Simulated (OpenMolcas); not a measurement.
**CH5Ge (SMILES [CH3][GeH2]), step by step**

We compute the energy (ROHF/ANO-RCC-MB), then a single-point energy (CASSCF(3,3)/ANO-RCC-VDZP), then an energy scan (CASPT2(3,3)/ANO-RCC-VDZP), then an energy scan (SC-NEVPT2(3,3)/ANO-RCC-VDZP), then the energy along one coordinate (MC-PDFT[tPBE](3,3)/ANO-RCC-VDZP) of CH5Ge. 

The calculation is run with OpenMolcas 26.06.

**1. The structure to begin with**

CH5Ge has 7 atoms, charge 0, and is taken as a doublet. SMILES: `[CH3][GeH2]`. Geometry: relaxed at PBE0-D4/def2-TZVP.

Bond lengths: C1–Ge2 1.960 Å, C1–H3 1.090 Å, C1–H4 1.090 Å, C1–H5 1.093 Å, Ge2–H6 1.546 Å, Ge2–H7 1.546 Å. Angles: C1–Ge2–H6 111.3°, C1–Ge2–H7 111.3°, Ge2–C1–H3 110.3°, Ge2–C1–H4 110.3°, Ge2–C1–H5 109.7°, H6–Ge2–H7 109.5°, H3–C1–H4 109.0°, H3–C1–H5 108.8°, H4–C1–H5 108.8°.

**2. The energy at ROHF/ANO-RCC-MB (DKH2) (run 1)**

geom.xyz

```xyz
7

C     -0.247600    -0.809300    -0.206400
Ge     0.396000     0.824800     0.663000
H     -1.153200    -1.166400     0.283800
H      0.513100    -1.588100    -0.157000
H     -0.473200    -0.603400    -1.255600
H     -0.673100     1.940800     0.621200
H      1.699200     1.333700     0.005300
```

step1.inp

```
&GATEWAY
 Coord
 geom.xyz
 Basis
 ANO-RCC-MB
 Group
 NoSym

&SEWARD

&SCF
 UHF
 Spin
 2
 PrOrbitals
 0

&RASSCF
 FileOrb
 $Project.UnaOrb
 Spin
 2
 Nactel
 1 0 0
 Inactive
 21
 Ras2
 1
 OutOrbitals
 Canonical
 OrbListing
 Nothing
```

Run with:

```bash
$ export MOLCAS_MEM=1860
$ pymolcas step1.inp > step1.log
```

The log of the run:

```text
--- Start Module: gateway ---
[...]
--- Stop Module: gateway /rc=_RC_ALL_IS_WELL_ ---
[...]
      Basis functions           28
[...]
--- Start Module: scf ---
[...]
       Convergence after  12 Iterations
[...]
::    Total SCF energy                              -2137.6953233677
[...]
      Total spin, S                                     0.5008946003
[...]
--- Stop Module: scf /rc=_RC_ALL_IS_WELL_ ---
--- Start Module: rasscf ---
[...]
      Number of active orbitals                  1
[...]
      Spin quantum number                      0.5
[...]
      Active orbitals                            1
[...]
      Number of CSFs                             1
[...]
      Number of root(s) required                 1
[...]
      Convergence after  6 iterations
[...]
      printout of CI-coefficients larger than  0.05 for root  1
      energy=   -2137.695017
      conf/sym  1     Coeff  Weight
             1  u   1.00000 1.00000
      Natural orbitals and occupation numbers for root  1
      sym 1:   1.000000
      ************************************************************************************************************************
      *                                                    Final results                                                     *
[...]
::    RASSCF root number  1 Total energy:  -2137.69501675
[...]
      Total electronic charge=   43.000000
      Total            charge=   -0.000000
[...]
      Dipole Moment (debye):
      Origin of the operator (angstrom)=    0.2882    0.5626    0.5060
                   X= -8.5763E-02               Y= -4.8049E-01               Z=  1.4479E-01           Total=  5.0910E-01
      Quadrupole Moment (debye*angstrom):
[...]
--- Stop Module: rasscf /rc=_RC_ALL_IS_WELL_ ---
[...]
```

Wall time 2.9 s (1 thread of Intel Xeon 6975P-C (Granite Rapids), shared host); peak memory 0.41 GiB.

**3. The energy at CASSCF(3,3)/ANO-RCC-VDZP (DKH2) (run 2)**

geom.xyz is that of step 2.

step2.inp

```
&gateway
  coord=geom.xyz
  basis=ANO-RCC-MB
  group=NoSym

&seward

&rasscf
  fileorb=$CurrDir/step1.RasOrb
  alter=2
  1 20 21
  1 23 25
  spin=2
  nactel=3 0 0
  inactive=20
  ras2=3
  orblisting=Nothing
>>> COPY $Project.RunFile RUNFIL1
>>> COPY $Project.RasOrb INPORB

&gateway
  coord=geom.xyz
  basis=ANO-RCC-VDZP
  group=NoSym

&seward
>>> COPY $Project.RunFile RUNFIL2

&expbas

&rasscf
  fileorb=$Project.ExpOrb
  spin=2
  nactel=3 0 0
  inactive=20
  ras2=3
  orblisting=Nothing
```

Run with:

```bash
$ export MOLCAS_MEM=1860
$ pymolcas step2.inp > step2.log
```

The log of the run:

```text
[...]
      Basis functions           28
[...]
      Number of active orbitals                  3
[...]
      Spin quantum number                      0.5
[...]
      Active orbitals                            3
[...]
      Number of CSFs                             8
[...]
      Number of root(s) required                 1
[...]
      Convergence after 21 iterations
[...]
      printout of CI-coefficients larger than  0.05 for root  1
      energy=   -2137.709875
      conf/sym  111     Coeff  Weight
             1  2u0   0.99270 0.98545
             8  0u2   0.10760 0.01158
      Natural orbitals and occupation numbers for root  1
      sym 1:   1.972412   1.000443   0.027145
      ************************************************************************************************************************
      *                                                    Final results                                                     *
[...]
::    RASSCF root number  1 Total energy:  -2137.70987514
[...]
      Basis functions           66
[...]
      Convergence after 12 iterations
[...]
      Natural orbitals and occupation numbers for root  1
      sym 1:   1.975999   1.000455   0.023546
      ************************************************************************************************************************
      *                                                    Final results                                                     *
[...]
::    RASSCF root number  1 Total energy:  -2137.80797558
[...]
      Total electronic charge=   43.000000
      Total            charge=   -0.000000
[...]
      Dipole Moment (debye):
      Origin of the operator (angstrom)=    0.2882    0.5626    0.5060
                   X= -2.4472E-01               Y= -6.0635E-01               Z=  5.0212E-02           Total=  6.5579E-01
      Quadrupole Moment (debye*angstrom):
[...]
```

Wall time 9 s (1 thread of Intel Xeon 6975P-C (Granite Rapids), shared host); peak memory 0.45 GiB.

**4. An energy scan at CASPT2(3,3)/ANO-RCC-VDZP (DKH2, ipea shift 0.25 Eh, pt2 variant SS) (run 3)**

step3.inp

```
* CH5Ge CASPT2
>>> COPY $CurrDir/step2.RasOrb $Project.RasOrb
>>> ForEach K in (1, 2, 3, 4, 5, 6, 7, 8, 9)

&GATEWAY
  COORD=$CurrDir/point$K.xyz
  BASIS=ANO-RCC-VDZP
  GROUP=NoSym

&SEWARD

&RASSCF
  FILEORB=$Project.RasOrb
  SPIN=2
  NACTEL=3 0 0
  INACTIVE=20
  RAS2=3
  ORBLISTING=Nothing

&CASPT2
  IMAGINARY=0.2
  FROZEN=10
>>> EndDo
```

Run with:

```bash
$ export MOLCAS_MEM=1860
$ pymolcas step3.inp > step3.log
```

The log of the run:

```text
[...]
      Basis functions           66
[...]
      Number of active orbitals                  3
[...]
      Spin quantum number                      0.5
[...]
      Active orbitals                            3
[...]
      Number of CSFs                             8
[...]
      Number of root(s) required                 1
[...]
      Convergence after  9 iterations
[...]
      printout of CI-coefficients larger than  0.05 for root  1
      energy=   -2137.798535
      conf/sym  111     Coeff  Weight
             1  2u0   0.99556 0.99113
             8  0u2   0.08564 0.00733
      Natural orbitals and occupation numbers for root  1
      sym 1:   1.982988   1.000332   0.016680
      ************************************************************************************************************************
      *                                                    Final results                                                     *
[...]
::    RASSCF root number  1 Total energy:  -2137.79853484
[...]
::    CASPT2 Root  1     Total energy:  -2138.21038718
[...]
      Convergence after 10 iterations
[...]
      Natural orbitals and occupation numbers for root  1
      sym 1:   1.976000   1.000455   0.023545
      ************************************************************************************************************************
      *                                                    Final results                                                     *
[...]
      Convergence after 10 iterations
[...]
      Convergence after 23 iterations
[...]
      Convergence after 11 iterations
[...]
::    RASSCF root number  1 Total energy:  -2137.71084433
[...]
::    CASPT2 Root  1     Total energy:  -2138.10607242
[...]
      Convergence after  9 iterations
[...]
::    RASSCF root number  1 Total energy:  -2137.71107916
[...]
::    CASPT2 Root  1     Total energy:  -2138.10580570
[...]
```

It took 62 s on 1 thread of Intel Xeon 6975P-C (Granite Rapids), shared host; peak memory 0.45 GiB.

The scan, from its lowest point:

| H6–Ge2 (Å) | energy (kJ/mol) |
| --- | --- |
| 1.391 | 17.0 |
| 1.546 | 0.0 |
| 1.701 | 19.8 |
| 1.933 | 76.8 |
| 2.242 | 159.3 |
| 2.628 | 239.3 |
| 3.092 | 289.0 |
| 3.710 | 290.8 |
| 4.638 | 291.5 |

**5. The energy along one coordinate at SC-NEVPT2(3,3)/ANO-RCC-VDZP (DKH2, pt2 variant SC-NEVPT2) (run 4)**

step4.inp

```
>>> COPY $CurrDir/step2.RasOrb $Project.RasOrb
>>> ForEach K in (1, 2, 3, 4, 5, 6, 7, 8, 9)

&GATEWAY
  COORD=$CurrDir/point$K.xyz
  BASIS=ANO-RCC-VDZP
  GROUP=NoSym

&SEWARD

&RASSCF
  FILEORB=$Project.RasOrb
  SPIN=2
  NACTEL=3 0 0
  INACTIVE=20
  RAS2=3
  ORBLISTING=Nothing

&CASPT2
  SC-NEVPT2
  FROZEN=10
>>> EndDo
```

Run with:

```bash
$ export MOLCAS_MEM=1860
$ pymolcas step4.inp > step4.log
```

The log of the run:

```text
[...]
      Basis functions           66
[...]
      Number of active orbitals                  3
[...]
      Spin quantum number                      0.5
[...]
      Active orbitals                            3
[...]
      Number of CSFs                             8
[...]
      Number of root(s) required                 1
[...]
      Convergence after  9 iterations
[...]
      printout of CI-coefficients larger than  0.05 for root  1
      energy=   -2137.798535
      conf/sym  111     Coeff  Weight
             1  2u0   0.99556 0.99113
             8  0u2   0.08564 0.00733
      Natural orbitals and occupation numbers for root  1
      sym 1:   1.982988   1.000332   0.016680
      ************************************************************************************************************************
      *                                                    Final results                                                     *
[...]
::    RASSCF root number  1 Total energy:  -2137.79853484
[...]
::    SC-NEVPT2 Root  1     Total energy:  -2138.20588784
[...]
      Convergence after 10 iterations
[...]
      Natural orbitals and occupation numbers for root  1
      sym 1:   1.976000   1.000455   0.023545
      ************************************************************************************************************************
      *                                                    Final results                                                     *
[...]
      Convergence after 10 iterations
[...]
      Convergence after 23 iterations
[...]
      Convergence after 11 iterations
[...]
::    RASSCF root number  1 Total energy:  -2137.71084433
[...]
::    SC-NEVPT2 Root  1     Total energy:  -2138.10374795
[...]
      Convergence after  9 iterations
[...]
::    RASSCF root number  1 Total energy:  -2137.71107916
[...]
::    SC-NEVPT2 Root  1     Total energy:  -2138.10351416
[...]
```

It took 74 s on 1 thread of Intel Xeon 6975P-C (Granite Rapids), shared host; peak memory 0.45 GiB.

The scan, from its lowest point:

| H6–Ge2 (Å) | energy (kJ/mol) |
| --- | --- |
| 1.391 | 18.7 |
| 1.546 | 0.0 |
| 1.701 | 18.5 |
| 1.933 | 74.3 |
| 2.242 | 155.9 |
| 2.628 | 235.0 |
| 3.092 | 285.5 |
| 3.710 | 286.9 |
| 4.638 | 287.5 |

**6. The energy along one coordinate at MC-PDFT[tPBE](3,3)/ANO-RCC-VDZP (DKH2) (run 5)**

step5.inp

```
* CH5Ge MC-PDFT
>>> COPY $CurrDir/step2.RasOrb $Project.RasOrb
>>> ForEach K in (1, 2, 3, 4, 5, 6, 7, 8, 9)

&GATEWAY
 Coord=$CurrDir/point$K.xyz
 Basis=ANO-RCC-VDZP
 Group=NoSym

&SEWARD

&RASSCF
 FileOrb=$Project.RasOrb
 Spin=2
 Nactel=3 0 0
 Inactive=20
 Ras2=3
 OrbListing=Nothing

&MCPDFT
 KSDFT=T:PBE
>>> EndDo
```

Run with:

```bash
$ export MOLCAS_MEM=1860
$ pymolcas step5.inp > step5.log
```

The log of the run:

```text
[...]
      Basis functions           66
[...]
      Number of active orbitals                  3
[...]
      Spin quantum number                      0.5
[...]
      Active orbitals                            3
[...]
      Number of CSFs                             8
[...]
      Number of root(s) required                 1
[...]
      Convergence after  9 iterations
[...]
      printout of CI-coefficients larger than  0.05 for root  1
      energy=   -2137.798535
      conf/sym  111     Coeff  Weight
             1  2u0   0.99556 0.99113
             8  0u2   0.08564 0.00733
      Natural orbitals and occupation numbers for root  1
      sym 1:   1.982988   1.000332   0.016680
      ************************************************************************************************************************
      *                                                    Final results                                                     *
[...]
::    RASSCF root number  1 Total energy:  -2137.79853484
[...]
::    MCPDFT root number  1 Total energy:  -2139.44250812
[...]
      Convergence after 10 iterations
[...]
      Natural orbitals and occupation numbers for root  1
      sym 1:   1.976000   1.000455   0.023545
      ************************************************************************************************************************
      *                                                    Final results                                                     *
[...]
      Convergence after 10 iterations
[...]
      Convergence after 23 iterations
[...]
      Convergence after 11 iterations
[...]
::    RASSCF root number  1 Total energy:  -2137.71084433
[...]
::    MCPDFT root number  1 Total energy:  -2139.34815167
[...]
      Convergence after  9 iterations
[...]
::    RASSCF root number  1 Total energy:  -2137.71107916
[...]
::    MCPDFT root number  1 Total energy:  -2139.34837044
[...]
```

It took 78 s on 1 thread of Intel Xeon 6975P-C (Granite Rapids), shared host; peak memory 0.45 GiB.

The scan, from its lowest point:

| H6–Ge2 (Å) | energy (kJ/mol) |
| --- | --- |
| 1.391 | 22.4 |
| 1.546 | 0.0 |
| 1.701 | 14.2 |
| 1.933 | 64.5 |
| 2.242 | 142.5 |
| 2.628 | 221.7 |
| 3.092 | 269.3 |
| 3.710 | 270.1 |
| 4.638 | 269.5 |

**7. Summary of results**

| quantity | value |
| --- | --- |
| run 1, ROHF/ANO-RCC-MB: total energy | -2137.69502 Eh |
| run 1, ROHF/ANO-RCC-MB: dipole moment | 0.51 D |
| run 2, CASSCF(3,3)/ANO-RCC-VDZP: total energy | -2137.80798 Eh |
| run 2, CASSCF(3,3)/ANO-RCC-VDZP: dipole moment (CASSCF density) | 0.66 D |
| run 3, CASPT2(3,3)/ANO-RCC-VDZP: lowest energy of the scan | -2138.21685 Eh |
| run 4, SC-NEVPT2(3,3)/ANO-RCC-VDZP: lowest energy of the scan | -2138.21303 Eh |
| run 5, MC-PDFT[tPBE](3,3)/ANO-RCC-VDZP: lowest energy of the scan | -2139.45103 Eh |

**Reading.** Mulliken charges (run 2, CASSCF(3,3)/ANO-RCC-VDZP) run from -0.23 on H7 to +0.73 on Ge2; they depend strongly on the basis. The run (run 3, CASPT2(3,3)/ANO-RCC-VDZP) may have ended on a state above the lowest. The run (run 4, SC-NEVPT2(3,3)/ANO-RCC-VDZP) may have ended on a state above the lowest. The run (run 5, MC-PDFT[tPBE](3,3)/ANO-RCC-VDZP) may have ended on a state above the lowest.
